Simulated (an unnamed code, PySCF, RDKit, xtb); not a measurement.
# C2H5BSe: from the formula to a structure, part 2 of 2

Task: start from the formula C2H5BSe, draw up candidate structures, narrow them down in stages, and characterise the one that lies lowest at 600 K.

xtb, the unnamed code and PySCF; isolated molecules. The steps go on from the part before.

### 11 c839a at CCSD(T)/def2-SVP

Contents of input.yaml:

```yaml
crystal:
  periodic: [false, false, false]
  atoms:
    - {symbol: C, position_ang: [-1.050847, -0.783851, -0.220660]}
    - {symbol: C, position_ang: [0.830130, -0.165196, -2.380415]}
    - {symbol: B, position_ang: [-0.332144, -0.079363, -1.389160]}
    - {symbol: Se, position_ang: [-0.377563, 1.473947, -2.486240]}
    - {symbol: H, position_ang: [-1.376938, -1.784968, -0.538292]}
    - {symbol: H, position_ang: [-0.341225, -0.947777, 0.603376]}
    - {symbol: H, position_ang: [-1.917032, -0.237084, 0.164211]}
    - {symbol: H, position_ang: [1.852972, 0.082951, -2.088611]}
    - {symbol: H, position_ang: [0.775850, -0.787605, -3.276282]}
basis:
  gaussian: {orbitals: def2-SVP}
correlation: {method: ccsd_t, frozen_orbitals: {Se: 9, H: 0, C: 1, B: 1}}
```

Started as:

```bash
$ dft run input.yaml --threads 2 --pin off --max-ram 4350MiB --events-out events.jsonl --progress --plain --runs-dir runs
```

Output, cut to the lines that bear on the results:

```text
Warning: RAYON_NUM_THREADS=2 ignored (pool sized by the plan → 2); use --threads N
Functional definition: HF
  name "HF"
[...]
1007 factors; integrals over basis functions are off by at most 1.1e-3 eV
[...]
mean field -68104.75173329 eV, -2502.8034631398 hartree, gradient 2.9e-6 eV, S^2 0.000000; 0 other end points of the search recorded, 0 dependent functions left out
12 core orbitals not correlated: weight in the atoms' cores, before any rotation towards them, 1.000 or more for the frozen orbitals, at most 0.000 for the correlated occupied ones
reference -68104.75173329 eV, -2502.8034631398 hartree; 16, 16 occupied and 71, 71 virtual orbitals, 1007 factors
second order -16.28567476 eV of doubles, -0.00000000 eV of singles
cycle   1  -16.64379178 eV  change   -3.6e-1 eV  update   1.0e-1
[...]
cycle   9  -17.18397224 eV  change    2.1e-5 eV  update   2.7e-5
perturbative correction -0.59489276 eV, -0.0218619058 hartree
Total energy: -68122.53059829 eV, -2503.4568243776 hartree
```

Run time: 5.1 s. Hardware: 2 threads of Intel Xeon Platinum 8488C (Sapphire Rapids), shared host.

### 12 Free energies and the winner

Energies in kcal/mol from c611a; G adds the thermal terms to the CCSD(T)/def2-SVP + MP2/def2-TZVPP - MP2/def2-SVP energy. The columns left of the relaxed level are at the tight-binding geometries.

```tsv
label	SMILES	spin	GFN2-xTB	HF/STO-3G	r2SCAN-D4/def2-SVP	PBE0-D3(BJ)/pcseg-1	HF/def2-SVP	MP2/def2-SVP	CCSD(T)/def2-SVP + MP2/def2-TZVPP - MP2/def2-SVP	G	share at equilibrium	T1
c611a	CCB=[Se]	singlet	0.0	0.0	0.0	0.0	0.0	0.0	0.0	0.0	100.0 %	0.014
c839a	CB1C[Se]1	singlet	23.5	18.0	12.4	13.1	19.0	17.5	13.8	11.3	< 0.1 %	0.014
c907a	B1CC[Se]1	singlet	14.9	7.6	19.2	18.0	23.5	23.3	18.2	18.6	< 0.1 %	0.013
```

Lowest found: c611a, `CCB=[Se]`, a singlet of point group Cs. Bond lengths: C1–C2 1.531 Å, C2–B3 1.530 Å, B3–Se4 1.744 Å, C1–H5 1.096 Å, C1–H6 1.096 Å, C1–H7 1.096 Å, C2–H8 1.101 Å, C2–H9 1.101 Å. Some angles: C1–C2–B3 114.6°, C2–B3–Se4 179.5°, C1–C2–H8 110.5°, C1–C2–H9 110.5°, B3–C2–H8 107.6°, B3–C2–H9 107.6°, C2–C1–H5 110.6°, C2–C1–H6 111.4°, C2–C1–H7 111.4°, H8–C2–H9 105.4°.

```xyz
9

C    -0.7050   -0.1533   -0.3058
C    -0.5920    0.5376   -1.6676
B     0.7335    0.3013   -2.3937
Se    2.2488    0.0237   -3.2103
H    -1.6768    0.0591    0.1544
H     0.0749    0.1907    0.3825
H    -0.6088   -1.2406   -0.4004
H    -0.7248    1.6257   -1.5611
H    -1.4023    0.2078   -2.3367
```

### 13 Density, orbitals and dipole (PBE0/def2-TZVPD)

Contents of input.yaml:

```yaml
crystal:
  periodic: [false, false, false]
  atoms:
    - {symbol: C, position_ang: [-0.705036, -0.153333, -0.305836]}
    - {symbol: C, position_ang: [-0.591988, 0.537562, -1.667647]}
    - {symbol: B, position_ang: [0.733468, 0.301305, -2.393739]}
    - {symbol: Se, position_ang: [2.248846, 0.023701, -3.210273]}
    - {symbol: H, position_ang: [-1.676817, 0.059110, 0.154354]}
    - {symbol: H, position_ang: [0.074900, 0.190708, 0.382487]}
    - {symbol: H, position_ang: [-0.608763, -1.240640, -0.400426]}
    - {symbol: H, position_ang: [-0.724760, 1.625669, -1.561148]}
    - {symbol: H, position_ang: [-1.402298, 0.207844, -2.336702]}
basis:
  gaussian: {orbitals: def2-TZVPD}
hamiltonian: {xc: {name: PBE0}}
output: {forces: true, orbitals: {seedname: orbitals}}
```

Started as:

```bash
$ dft run input.yaml --threads 2 --pin off --max-ram 4350MiB --events-out events.jsonl --progress --plain --runs-dir runs
```

Output, cut to the lines that bear on the results:

```text
Warning: RAYON_NUM_THREADS=2 ignored (pool sized by the plan → 2); use --threads N
[... 2 set-up lines as earlier in the session ...]
[...]
1221 factors; their error is unknown
[...]
mean field -68171.81986581 eV, -2505.2681715492 hartree, gradient 2.6e-5 eV, S^2 0.000000; 0 other end points of the search recorded, 0 dependent functions left out
[...]
reference -68171.81991014 eV, -2505.2681731786 hartree; 28, 28 occupied and 185, 185 virtual orbitals, 1221 factors
Total energy: -68171.81991014 eV, -2505.2681731786 hartree
Atom 0 at    -0.705036    -0.153333    -0.305836 Å, force    -0.024468    -0.081973     0.171294 eV/Å
Atom 1 at    -0.591988     0.537562    -1.667647 Å, force    -0.082484     0.113739    -0.135957 eV/Å
Atom 2 at     0.733468     0.301305    -2.393739 Å, force     0.084840    -0.028191    -0.022599 eV/Å
Atom 3 at     2.248846     0.023701    -3.210273 Å, force    -0.101209     0.018748     0.054208 eV/Å
Atom 4 at    -1.676817     0.059110     0.154354 Å, force     0.125788    -0.024042    -0.065815 eV/Å
Atom 5 at     0.074900     0.190708     0.382487 Å, force    -0.096655    -0.044976    -0.103880 eV/Å
Atom 6 at    -0.608763    -1.240640    -0.400426 Å, force    -0.004161     0.148763     0.002077 eV/Å
Atom 7 at    -0.724760     1.625669    -1.561148 Å, force     0.010942    -0.131011     0.006581 eV/Å
Atom 8 at    -1.402298     0.207844    -2.336702 Å, force     0.087407     0.028944     0.094090 eV/Å
Dipole moment:    -0.492305     0.075834     0.291488 e Å
```

Wall time 4.8 s (2 threads of Intel Xeon Platinum 8488C (Sapphire Rapids), shared host); peak memory 0.56 GiB.

### 14 Frequencies after a tight-binding relaxation (GFN2-xTB)

Contents of start.xyz:

```xyz
9
c611a
C     -0.705036    -0.153333    -0.305836
C     -0.591988     0.537562    -1.667647
B      0.733468     0.301305    -2.393739
Se     2.248846     0.023701    -3.210273
H     -1.676817     0.059110     0.154354
H      0.074900     0.190708     0.382487
H     -0.608763    -1.240640    -0.400426
H     -0.724760     1.625669    -1.561148
H     -1.402298     0.207844    -2.336702
```

Started as:

```bash
$ xtb start.xyz --gfn 2 --ohess tight
```

Output, cut to the lines that bear on the results:

```text
* xtb version 6.7.1
[...]
          :  # basis functions                  27          :
[...]
          :  # electrons                        22          :
[...]
          :  Hamiltonian                  GFN2-xTB          :
[...]
          :  net charge                          0          :
          :  unpaired electrons                  0          :
[...]
   *** convergence criteria satisfied after 14 iterations ***
[...]
   *** GEOMETRY OPTIMIZATION CONVERGED AFTER 7 ITERATIONS ***
[...]
   *** convergence criteria satisfied after 3 iterations ***
[...]
         ::                     SUMMARY                     ::
         :::::::::::::::::::::::::::::::::::::::::::::::::::::
         :: total energy             -11.248906852250 Eh    ::
         :: gradient norm              0.000090770567 Eh/a0 ::
         :: HOMO-LUMO gap              4.291087517609 eV    ::
         ::.................................................::
         :: SCC energy               -11.393158841055 Eh    ::
         :: -> isotropic ES            0.024601105893 Eh    ::
         :: -> anisotropic ES          0.001682601080 Eh    ::
         :: -> anisotropic XC          0.003573702619 Eh    ::
         :: -> dispersion             -0.004508907359 Eh    ::
         :: repulsion energy           0.144251988805 Eh    ::
         :: add. restraining           0.000000000000 Eh    ::
         :: total charge              -0.000000000000 e     ::
         :::::::::::::::::::::::::::::::::::::::::::::::::::::
[...]
        11        2.0000           -0.3974313             -10.8147 (HOMO)
        12                         -0.2397372              -6.5236 (LUMO)
[...]
molecular dipole:
                 x           y           z       tot (Debye)
 q only:       -0.937       0.172       0.504
   full:       -1.343       0.255       0.707       3.911
molecular quadrupole (traceless):
[...]
          | TOTAL ENERGY              -11.248906852261 Eh   |
          | TOTAL ENTHALPY            -11.174121022491 Eh   |
          | TOTAL FREE ENERGY         -11.210081844814 Eh   |
          | GRADIENT NORM               0.000091262256 Eh/α |
[...]
```

### 15 Electronic excitations (TD-CAM-B3LYP/def2-SVPD)

An in-house driver calls PySCF's response routines at TD-CAM-B3LYP/def2-SVPD; it has no typed input.

Output:

```text
coarse grid: 35232 points
cycle   1  E = -2505.3037168672  dE = -5.416e-01  |g| = 3.115e-01  |ddm| = 3.895e+00
cycle   2  E = -2505.2910149690  dE =  1.270e-02  |g| = 3.917e-01  |ddm| = 1.065e+00
cycle   3  E = -2505.3400662707  dE = -4.905e-02  |g| = 7.577e-02  |ddm| = 6.374e-01
cycle   4  E = -2505.3411259131  dE = -1.060e-03  |g| = 1.974e-02  |ddm| = 1.040e-01
cycle   5  E = -2505.3412202054  dE = -9.429e-05  |g| = 5.786e-03  |ddm| = 4.709e-02
cycle   6  E = -2505.3412310175  dE = -1.081e-05  |g| = 9.075e-04  |ddm| = 9.927e-03
cycle   7  E = -2505.3412314140  dE = -3.965e-07  |g| = 2.817e-04  |ddm| = 3.188e-03
final grid: 73560 points
cycle   8  E = -2505.3412350484  dE = -3.026e-08  |g| = 2.360e-04  |ddm| = 2.685e-03
cycle   9  E = -2505.3412350494  dE = -9.850e-10  |g| = 2.374e-04  |ddm| = 6.854e-04
cycle  10  E = -2505.3412350572  dE = -7.853e-09  |g| = 2.826e-05  |ddm| = 3.348e-04
cycle  11  E = -2505.3412350575  dE = -3.038e-10  |g| = 1.361e-05  |ddm| = 5.307e-05
converged SCF energy = -2505.3412350575

Static polarisability (au): isotropic 67.728, principal 54.684 57.593 90.908

Singlet excitations
state   eV       nm        f      main configurations
  1   4.7014    263.7   0.00000   H->L 0.64, H-1->L+1 0.29
  2   4.9607    249.9   0.00055   H->L+1 0.48, H-1->L 0.47
  3   4.9732    249.3   0.00002   H-1->L+1 0.69, H->L 0.27
  4   6.5660    188.8   0.08960   H->L+2 0.91
  5   6.5885    188.2   0.10322   H-1->L+2 0.86
  6   7.0783    175.2   0.71156   H->L+1 0.44, H-1->L 0.38
  7   7.2824    170.3   0.00139   H-2->L 0.90
  8   7.3832    167.9   0.00381   H-2->L+1 0.93

Triplet excitations (Tamm-Dancoff, eV): 3.9839 4.2994 4.3107
```

The roots found:

```tsv
excited state	energy (eV)	strength
1	4.701	0.0000
2	4.961	0.0006
3	4.973	0.0000
4	6.566	0.0896
5	6.588	0.1032
6	7.078	0.7116
7	7.282	0.0014
8	7.383	0.0038
```

### 16 NMR shieldings (GIAO PBE0/pcSseg-1)

An in-house driver calls PySCF's response routines at GIAO PBE0/pcSseg-1; it has no typed input.

Output:

```text
coarse grid: 35232 points
cycle   1  E = -2504.9308904010  dE = -7.267e-01  |g| = 6.901e-01  |ddm| = 2.902e+00
cycle   2  E = -2504.9314220353  dE = -5.316e-04  |g| = 4.137e-01  |ddm| = 6.480e-01
cycle   3  E = -2504.9520307384  dE = -2.061e-02  |g| = 1.911e-01  |ddm| = 4.597e-01
cycle   4  E = -2504.9627256661  dE = -1.069e-02  |g| = 7.204e-02  |ddm| = 2.346e-01
cycle   5  E = -2504.9639639216  dE = -1.238e-03  |g| = 1.507e-02  |ddm| = 7.796e-02
cycle   6  E = -2504.9640361871  dE = -7.227e-05  |g| = 1.595e-03  |ddm| = 1.650e-02
cycle   7  E = -2504.9640369412  dE = -7.541e-07  |g| = 4.712e-04  |ddm| = 1.740e-03
final grid: 73560 points
cycle   8  E = -2504.9640418697  dE = -2.583e-08  |g| = 5.231e-04  |ddm| = 1.283e-03
cycle   9  E = -2504.9640418445  dE =  2.521e-08  |g| = 6.619e-04  |ddm| = 1.095e-03
cycle  10  E = -2504.9640419009  dE = -5.642e-08  |g| = 1.350e-04  |ddm| = 6.484e-04
cycle  11  E = -2504.9640419072  dE = -6.298e-09  |g| = 1.667e-05  |ddm| = 1.442e-04
cycle  12  E = -2504.9640419073  dE = -1.019e-10  |g| = 1.477e-06  |ddm| = 2.257e-05
converged SCF energy = -2504.9640419073

GIAO shielding tensors (ppm)
atom      isotropic    diamagn.    paramagn.     s11        s22        s33       span
  0 C      175.751     250.174     -74.423    169.152    171.130    186.970     17.818
  1 C      173.045     249.741     -76.695    162.638    165.228    191.269     28.632
  2 B       29.494     200.219    -170.726    -71.267    -69.227    228.975    300.243
  3 Se    1840.609    3002.097   -1161.488   1317.988   1335.523   2868.315   1550.327
  4 H       30.374      30.551      -0.178     25.517     27.657     37.947     12.430
  5 H       30.299      32.280      -1.981     26.055     28.759     36.084     10.029
  6 H       30.299      31.288      -0.989     26.055     28.759     36.084     10.029
  7 H       30.149      28.361       1.788     25.596     29.181     35.671     10.075
  8 H       30.149      26.765       3.384     25.596     29.181     35.671     10.075
```

Isotropic shieldings, averaged over atoms that the bond graph makes equivalent (absolute, not shifts; non-relativistic, which misses 10 ppm and more beside bromine and heavier atoms):

```tsv
atoms	shielding (ppm)
C1	175.8
C2	173.0
B3	29.5
Se4	1840.6
H5, H6, H7	30.32
H8, H9	30.15
```

### 17 The cation at the same geometry (PBE0/def2-TZVPD)

input.yaml: that of step 13 with these lines changed.

```diff
@@ -13,4 +13,9 @@
 basis:
-  gaussian: {orbitals: def2-TZVPD}
-hamiltonian: {xc: {name: PBE0}}
-output: {forces: true, orbitals: {seedname: orbitals}}
+  gaussian:
+    orbitals: def2-TZVPD
+hamiltonian:
+  xc: pbe0
+magnetization:
+  spin_polarized: true
+  initial_magnetization: 1
+total_charge: 1
```

Started as:

```bash
$ dft run input.yaml --threads 2 --pin off --max-ram 4350MiB --events-out events.jsonl --progress --plain --runs-dir runs
```

Output:

```text
Warning: RAYON_NUM_THREADS=2 ignored (pool sized by the plan → 2); use --threads N
[... 2 set-up lines as earlier in the session ...]
  parameter a = 0.25
  parameter kappa = 0.804
  parameter beta = 0.06672455060314922
  exchange = (1 - a)*pbe_x(kappa = kappa, mu = beta*pi^2/3) + a*exact_x
  correlation = pbe_c(beta = beta)
1221 factors; their error is unknown
mean field evaluation 1: about -68144.8720 eV, gradient 5.8e1 eV
mean field evaluation 2: about -68090.8244 eV, gradient 1.0e2 eV
mean field evaluation 4: about -68161.7812 eV, gradient 6.2e0 eV
mean field evaluation 8: about -68161.9035 eV, gradient 2.8e-1 eV
mean field evaluation 16: about -68162.1742 eV, gradient 3.9e-3 eV
mean field evaluation 32: about -68162.1001 eV, gradient 2.9e0 eV
mean field -68162.17417250 eV, -2504.9136988582 hartree, gradient 7.5e-6 eV, S^2 0.753759; 2 other end points of the search recorded, 0 dependent functions left out
reference -68162.17420523 eV, -2504.9137000610 hartree; 28, 27 occupied and 185, 186 virtual orbitals, 1221 factors
Total energy: -68162.17420523 eV, -2504.9137000610 hartree
```

Wall time 23 s (2 threads of Intel Xeon Platinum 8488C (Sapphire Rapids), shared host); peak memory 0.98 GiB.

Difference from the parent: 9.65 eV.

### 18 The anion at the same geometry (PBE0/def2-TZVPD)

input.yaml: that of step 17 with these lines changed.

```diff
@@ -15,4 +15,3 @@
     orbitals: def2-TZVPD
-hamiltonian:
-  xc: pbe0
+total_charge: -1
 magnetization:
@@ -20,2 +19,5 @@
   initial_magnetization: 1
-total_charge: 1
+hamiltonian:
+  xc: pbe0
+scf:
+  lower_state_search: "off"
```

Started as:

```bash
$ dft run input.yaml --threads 2 --pin off --max-ram 4350MiB --events-out events.jsonl --progress --plain --runs-dir runs
```

Output, cut to the lines that bear on the results:

```text
Warning: RAYON_NUM_THREADS=2 ignored (pool sized by the plan → 2); use --threads N
[... 2 set-up lines as earlier in the session ...]
[...]
1221 factors; their error is unknown
[...]
a density is far from that of the atoms, so the factors are made again for it
1479 factors; integrals over basis functions are off by at most 8.0e-4 eV
mean field -68171.27784271 eV, -2505.2482525677 hartree, gradient 3.0e-6 eV, S^2 0.753043; 0 other end points of the search recorded, 0 dependent functions left out
reference -68171.27787567 eV, -2505.2482537792 hartree; 29, 28 occupied and 184, 185 virtual orbitals, 1479 factors
Total energy: -68171.27787567 eV, -2505.2482537792 hartree
Checks for a lower state left out: stability, starts, cluster_reference, orbital_swaps, neighbouring_geometries, increment
```

Wall time 11 s (2 threads of Intel Xeon Platinum 8488C (Sapphire Rapids), shared host); peak memory 0.64 GiB.

Parent less the species with the added electron: -0.54 eV. The extra electron isn't bound at this geometry, so the number measures the basis, not the molecule.

### 19 The triplet at the same geometry (PBE0/def2-TZVPD)

input.yaml: that of step 18 with these lines changed.

```diff
@@ -13,11 +13,4 @@
 basis:
-  gaussian:
-    orbitals: def2-TZVPD
-total_charge: -1
-magnetization:
-  spin_polarized: true
-  initial_magnetization: 1
-hamiltonian:
-  xc: pbe0
-scf:
-  lower_state_search: "off"
+  gaussian: {orbitals: def2-TZVPD}
+magnetization: {spin_polarized: true, initial_magnetization: 2}
+hamiltonian: {xc: pbe0}
```

Started as:

```bash
$ dft run input.yaml --threads 2 --pin off --max-ram 4350MiB --events-out events.jsonl --progress --plain --runs-dir runs
```

Output, cut to the lines that bear on the results:

```text
Warning: RAYON_NUM_THREADS=2 ignored (pool sized by the plan → 2); use --threads N
[... 7 set-up lines as earlier in the session ...]
1221 factors; their error is unknown
mean field evaluation 1: about -68156.8537 eV, gradient 4.5e1 eV
mean field evaluation 2: about -68117.5333 eV, gradient 8.2e1 eV
mean field evaluation 4: about -68166.8925 eV, gradient 6.6e0 eV
mean field evaluation 8: about -68167.0817 eV, gradient 2.8e-1 eV
mean field evaluation 16: about -68167.3564 eV, gradient 1.6e-1 eV
mean field evaluation 32: about -68167.7676 eV, gradient 8.4e-4 eV
mean field -68167.76758839 eV, -2505.1192531009 hartree, gradient 3.8e-6 eV, S^2 2.009478; 4 other end points of the search recorded, 0 dependent functions left out
reference -68167.76763752 eV, -2505.1192549064 hartree; 29, 27 occupied and 184, 186 virtual orbitals, 1221 factors
Total energy: -68167.76763752 eV, -2505.1192549064 hartree
```

Wall time 36 s (2 threads of Intel Xeon Platinum 8488C (Sapphire Rapids), shared host); peak memory 0.99 GiB.

It lies 4.05 eV above the singlet.

### 20 Summary of results

This closing draws on all 2 parts.

| quantity | value |
| --- | --- |
| lowest structure found | CCB=[Se], singlet, Cs |
| next finalist | CB1C[Se]1, singlet, 11.3 kcal/mol higher in G |
| share at equilibrium, among the finalists | 100.0 % |
| funnel | 101 starts, 65 minima at GFN2-xTB, 8 screening runs, 3 relaxed, 3 ranked |
| harmonic wavenumbers, lowest and highest (PBE0-D3(BJ)/pcseg-1) | 129 and 3171 cm⁻¹ |
| rotational constants, same geometry | 0.8474, 0.05475, 0.05242 cm⁻¹ |
| dipole moment (PBE0/def2-TZVPD) | 2.77 D |
| HOMO energy (PBE0/def2-TZVPD) | -7.44 eV |
| LUMO energy (PBE0/def2-TZVPD) | -0.90 eV |
| HOMO–LUMO gap (PBE0/def2-TZVPD) | 6.54 eV |
| lowest excitation (TD-CAM-B3LYP/def2-SVPD) | 4.70 eV (f = 0.000) |
| strongest of the states computed, same level | 7.08 eV (f = 0.712) |
| lowest triplet excitation, same level, Tamm-Dancoff | 3.98 eV |
| vertical ionisation energy | 9.65 eV |
| vertical electron affinity | -0.54 eV (unbound: the value depends on the basis) |
| vertical triplet less singlet | +4.05 eV |

**Reading.** The lowest structure found is `CCB=[Se]`. The margin of 11.3 kcal/mol over the next finalist is beyond the usual error of the last level; it says nothing of structures that weren't ranked. GFN2-xTB, HF/STO-3G, r2SCAN-D4/def2-SVP, PBE0-D3(BJ)/pcseg-1, HF/def2-SVP and MP2/def2-SVP already put its bonding pattern lowest among the structures in one piece. The search is not exhaustive (a finite list of starts, one conformer a finalist), so a lower isomer can't be ruled out. Patterns outside the rules of the enumeration were met only by chance.
